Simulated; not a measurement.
**PBE/STO-3G run of BeCl2 (SMILES [Cl][Be][Cl])**

What is the electronic atomisation energy of BeCl2 at PBE/STO-3G? 

Program for the calculation: unnamed code.

30 further runs of the same task are left out: 2 that didn't finish, 28 set aside as unsound or not needed.

## (1) The system as given

BeCl2 has 3 atoms, charge 0, and is taken as a singlet. SMILES: `[Cl][Be][Cl]`. The shape comes from GFN2-xTB, which is rough for such elements, and wasn't checked as a minimum.

Bond lengths: Be1–Cl2 1.762 Å, Be1–Cl3 1.761 Å. Angles: Cl2–Be1–Cl3 180.0°.

## (2) The energy at PBE/STO-3G

The input, job.yaml:

```yaml
crystal:
  periodic: [false, false, false]
  atoms:
    - {symbol: Be, position_ang: [0.000220, 0.000130, -0.000220]}
    - {symbol: Cl, position_ang: [-0.016390, -0.020190, 1.761270]}
    - {symbol: Cl, position_ang: [0.016170, 0.020060, -1.761060]}
basis:
  gaussian:
    orbitals: STO-3G
hamiltonian:
  xc: {name: PBE}
accuracy: high
```

Run with:

```
$ dft run job.yaml --threads 1 --pin off --max-ram 2610MiB --events-out events.jsonl --progress --plain --runs-dir runs
```

The program printed:

```text
Warning: RAYON_NUM_THREADS=1 ignored (pool sized by the plan → 1); use --threads N
Functional definition: PBE
  name "PBE"
  parameter kappa = 0.804
  parameter beta = 0.06672455060314922
  exchange = pbe_x(kappa = kappa, mu = beta*pi^2/3)
  correlation = pbe_c(beta = beta)
389 factors; integrals over basis functions are off by at most 1.0e-7 eV
mean field evaluation 1: about -25160.6510 eV, gradient 9.3e0 eV
mean field evaluation 2: about -25160.1926 eV, gradient 1.4e1 eV
mean field evaluation 4: about -25161.0977 eV, gradient 1.4e-1 eV
mean field evaluation 8: about -25161.0838 eV, gradient 1.2e-3 eV
mean field evaluation 16: about -25161.0838 eV, gradient 3.4e-8 eV
mean field -25161.08375777 eV, -924.6527733031 hartree, gradient 3.4e-8 eV, S^2 0.000000; 0 other end points of the search recorded, 0 dependent functions left out
reference -25161.08375989 eV, -924.6527733807 hartree; 19, 19 occupied and 4, 4 virtual orbitals, 389 factors
Total energy: -25161.08375989 eV, -924.6527733807 hartree
```

Wall time 0.86 s (1 thread of Arm Neoverse V2, shared host); peak memory 0.092 GiB.

## (3) The Be atom

The input, molecule.yaml:

```yaml
basis:
  gaussian:
    orbitals: STO-3G
crystal:
  periodic: [false, false, false]
  atoms:
    - {symbol: Be, position_ang: [0.000000, 0.000000, 0.000000]}
hamiltonian:
  xc: pbe
accuracy: high
```

Run the same way, it converges to -14.40593 Eh (log not shown).

## (4) The Cl atom at the same level

The input, in.yaml:

```yaml
crystal:
  periodic: [false, false, false]
  atoms:
    - {symbol: Cl, position_ang: [0.000000, 0.000000, 0.000000]}
basis:
  gaussian: {orbitals: STO-3G}
magnetization: {spin_polarized: true, initial_magnetization: 1}
hamiltonian: {xc: {name: PBE}}
accuracy: high
```

Run the same way, it converges to -454.91342 Eh (log not shown).

## (5) Summary of results

At PBE/STO-3G:

| quantity | value |
| --- | --- |
| molecule: total energy | -924.65277 Eh |
| Be atom: total energy | -14.40593 Eh |
| Cl atom: total energy | -454.91342 Eh |
| Cl atom: ⟨S²⟩ | 0.750 |
| electronic atomisation energy | 11.429 eV |

Taking the molecule apart into free atoms costs 11.43 eV (1103 kJ/mol), before zero-point energy and without spin-orbit coupling. In a minimal basis such a difference can be off by several eV, whatever the method.
